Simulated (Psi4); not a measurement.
**InCNF2 (SMILES N#[C][In]([F])[F]) at PBE0/def2-TZVP (density fitting, core potential, sweep point 7)**

What is the vertical singlet–triplet gap of InCNF2 at PBE0/def2-TZVP (density fitting, core potential, sweep point 7)? 

Program for the calculation: Psi4 1.11.

4 further runs of the same task are left out: 4 set aside as unsound or not needed. Runs told in other sessions of the task aren't counted.

**1. The system as given**

InCNF2 has 5 atoms, charge 0, and is taken as a singlet. As SMILES, `N#[C][In]([F])[F]`. Geometry: relaxed at PBE0-D4/def2-TZVP.

Bond lengths: N1–C2 1.152 Å, C2–In3 2.072 Å, In3–F4 1.919 Å, In3–F5 1.919 Å. Angles: N1–C2–In3 180.0°, C2–In3–F4 123.5°, C2–In3–F5 123.5°, F4–In3–F5 112.9°.

**2. The energy at PBE0/def2-TZVP (density fitting, core potential, sweep point 7)**

File calc.inp:

```
memory 1600 mb

molecule m {
  0 1
  N      1.298000    -1.592200     1.589600
  C      0.724900    -0.890300     0.878600
  In    -0.306000     0.372300    -0.400300
  F     -1.872100    -0.154800    -1.375500
  F      0.205100     2.191400    -0.733700
  symmetry c1
}

set globals {
  basis def2-TZVP
  puream true
  scf_type df
  dft_radial_points 99
  dft_spherical_points 590
  d_convergence 1e-10
  e_convergence 1e-10
}

result, w = energy('pbe0', return_wfn=True)
print_variables()
```

Started as:

```console
psi4 -i calc.inp -o calc.out -n 1
```

calc.out:

```text
[...]
    !!!  WARNING: ECP capability is in beta. Please check occupations closely.  !!!
[...]
  Running in c1 symmetry.
[...]
  Nuclear repulsion =  224.094838561306574
[...]
  Multiplicity = 1
[...]
  Nalpha       = 26
  Nbeta        = 26
[...]
    Number of basis functions: 174
[...]
   @DF-RKS iter   1:  -482.23875644583188   -1.49552e+00   5.19382e-03 DIIS/ADIIS
[...]
   @DF-RKS iter  15:  -482.53762756102719    1.70530e-12   4.14878e-11 DIIS
[...]
    Orbital Energies [Eh]
    ---------------------
    Doubly Occupied:
       1A    -24.748195     2A    -24.748192     3A    -14.424838
       4A    -10.289559     5A     -4.796127     6A     -3.200124
       7A     -3.187320     8A     -3.186584     9A     -1.181773
      10A     -1.180078    11A     -0.966242    12A     -0.872107
      13A     -0.866145    14A     -0.865481    15A     -0.859872
      16A     -0.852111    17A     -0.559145    18A     -0.478546
      19A     -0.445671    20A     -0.431155    21A     -0.423777
      22A     -0.418230    23A     -0.414297    24A     -0.397379
      25A     -0.396698    26A     -0.394518
[...]
  @DF-RKS Final Energy:  -482.53762756102719
   => Energetics <=
    Nuclear Repulsion Energy =            224.0948385613065739
    One-Electron Energy =               -1185.3324480966771262
    Two-Electron Energy =                 516.4935474322094251
    DFT Exchange-Correlation Energy =     -37.7935654578660873
    Empirical Dispersion Energy =           0.0000000000000000
    VV10 Nonlocal Energy =                  0.0000000000000000
    Total Energy =                       -482.5376275610271932
[...]
 Multipole Moments:
 ------------------------------------------------------------------------------------
     Multipole            Electronic (a.u.)      Nuclear  (a.u.)        Total (a.u.)
 ------------------------------------------------------------------------------------
 L = 1.  Multiply by 2.5417464519 to convert [e a0] to [Debye]
 Dipole X            :         -6.9252324            6.8408331           -0.0843993
 Dipole Y            :          8.4825536           -8.3790718            0.1034818
 Dipole Z            :         -8.5928821            8.4879809           -0.1049012
 Magnitude           :                                                    0.1698116
[...]
```

Wall time 21 s (1 thread of AMD EPYC 7B13 (Zen 3), shared host); peak memory 1.2 GiB.

**3. The triplet**

File input.dat:

```
memory 1600 MB

molecule {
  0 3
  N      1.298000    -1.592200     1.589600
  C      0.724900    -0.890300     0.878600
  In    -0.306000     0.372300    -0.400300
  F     -1.872100    -0.154800    -1.375500
  F      0.205100     2.191400    -0.733700
  symmetry c1
}

set {
  reference            uks
  puream               true
  scf_type             df
  dft_radial_points    99
  dft_spherical_points 590
  d_convergence        1e-10
  e_convergence        1e-10
  maxiter              100
}

e = energy('pbe0/def2-TZVP')
```

Started as:

```console
psi4 input.dat output.dat -n 1
```

output.dat:

```text
[...]
    !!!  WARNING: ECP capability is in beta. Please check occupations closely.  !!!
[...]
  Running in c1 symmetry.
[...]
  Nuclear repulsion =  224.094838561306574
[...]
  Multiplicity = 3
[...]
  Nalpha       = 27
  Nbeta        = 25
[...]
    Number of basis functions: 174
[...]
   @DF-UKS iter   1:  -481.84514640796692   -1.10191e+00   6.04972e-03 ADIIS/DIIS
[...]
   @DF-UKS iter  49:  -482.31544859594385   -2.27374e-13   8.54439e-11 DIIS
[...]
   @S^2 Observed:                2.010760946E+00
[...]
    Orbital Energies [Eh]
    ---------------------
    Alpha Occupied:
       1A    -24.791233     2A    -24.791231     3A    -14.453228
       4A    -10.307109     5A     -4.762266     6A     -3.158486
       7A     -3.155897     8A     -3.154819     9A     -1.226660
      10A     -1.224897    11A     -0.992178    12A     -0.844482
      13A     -0.830601    14A     -0.829737    15A     -0.829026
      16A     -0.828191    17A     -0.579309    18A     -0.513038
      19A     -0.503118    20A     -0.476966    21A     -0.460704
      22A     -0.456933    23A     -0.449716    24A     -0.441888
      25A     -0.416138    26A     -0.414587    27A     -0.181121
    Alpha Virtual:
[...]
  @DF-UKS Final Energy:  -482.31544859594385
   => Energetics <=
    Nuclear Repulsion Energy =            224.0948385613065739
    One-Electron Energy =               -1185.0824655215860730
    Two-Electron Energy =                 516.4107429393269513
    DFT Exchange-Correlation Energy =     -37.7385645749913863
    Empirical Dispersion Energy =           0.0000000000000000
    VV10 Nonlocal Energy =                  0.0000000000000000
    Total Energy =                       -482.3154485959439626
  UHF NO Occupations:
  HONO-2 :   25  A 1.9974353
  HONO-1 :   26  A 1.0000000
[...]
 Multipole Moments:
 ------------------------------------------------------------------------------------
     Multipole            Electronic (a.u.)      Nuclear  (a.u.)        Total (a.u.)
 ------------------------------------------------------------------------------------
 L = 1.  Multiply by 2.5417464519 to convert [e a0] to [Debye]
 Dipole X            :         -6.7811393            6.8408331            0.0596937
 Dipole Y            :          8.3058765           -8.3790718           -0.0731953
 Dipole Z            :         -8.4136123            8.4879809            0.0743686
 Magnitude           :                                                    0.1202147
[...]
```

Run time: 99 s. Hardware: 1 thread of AMD EPYC 7B13 (Zen 3), shared host; peak memory 1.3 GiB.

**4. Outcome**

Level: PBE0/def2-TZVP (density fitting, core potential, sweep point 7).

```
                                        quantity          value
                           singlet: total energy  -482.53763 Eh
                          singlet: dipole moment         0.43 D
                            singlet: HOMO energy      -10.74 eV
                            singlet: LUMO energy       -2.87 eV
                          singlet: HOMO–LUMO gap        7.87 eV
                           triplet: total energy  -482.31545 Eh
                          triplet: dipole moment         0.31 D
     triplet: HOMO energy (highest over α and β)       -4.93 eV
                                   triplet: ⟨S²⟩          2.011
vertical energy of the triplet above the singlet       6.046 eV
```

At this shape the triplet lies 6.05 eV (583 kJ/mol) above the singlet.
